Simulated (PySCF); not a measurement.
# C5H11FGeO: the cost of one run

Programs: PySCF 2.14.0, with routines of our own; each step states its level. All values are computed. Atoms count from 0.

### Step 1. The starting structure

19 atoms, charge 0, multiplicity 1; geometry from: GFN2-xTB.

### Step 2. Magnetic properties: GIAO BHandHLYP/pcSseg-1

Job settings and geometry (Å):

```
{"job": {"kind": "mag", "xc": "BHandHLYP", "basis": "pcSseg-1", "isotopologues": 2}, "charge": 0, "multiplicity": 1}
C      2.457375     0.866945     0.190507
O      1.132310     0.382130     0.273741
C      0.896246    -0.806539    -0.367442
F      1.593166    -1.818132     0.290163
C     -0.577027    -1.100579    -0.281593
C     -1.418813    -0.112722    -1.108230
C     -1.777974     0.968915    -0.070487
Ge    -1.284168    -0.278526     1.400045
H      2.477105     1.800623     0.747477
H      2.735743     1.049079    -0.853363
H      3.160561     0.157401     0.634201
H      1.298929    -0.813588    -1.398697
H     -0.739312    -2.145541    -0.541683
H     -0.891227     0.274951    -1.981832
H     -2.320955    -0.615319    -1.457177
H     -1.109692     1.823440    -0.134660
H     -2.801337     1.327681    -0.150657
H     -0.383579     0.097064     2.543229
H     -2.457153    -1.048035     1.976875
```

Level: GIAO BHandHLYP/pcSseg-1 magnetisability, rotational g tensor and spin-rotation constants, non-relativistic, gas phase.

Command:

```console
OMP_NUM_THREADS=1 python excited_run.py task.json out
```

The driver reads the jobs from task.json and runs them one after another.

Q: Estimate the wall time and peak memory of this first job on 1 thread of Arm Neoverse N1, shared host.

About 85 s, with a peak of 1.1 GiB.
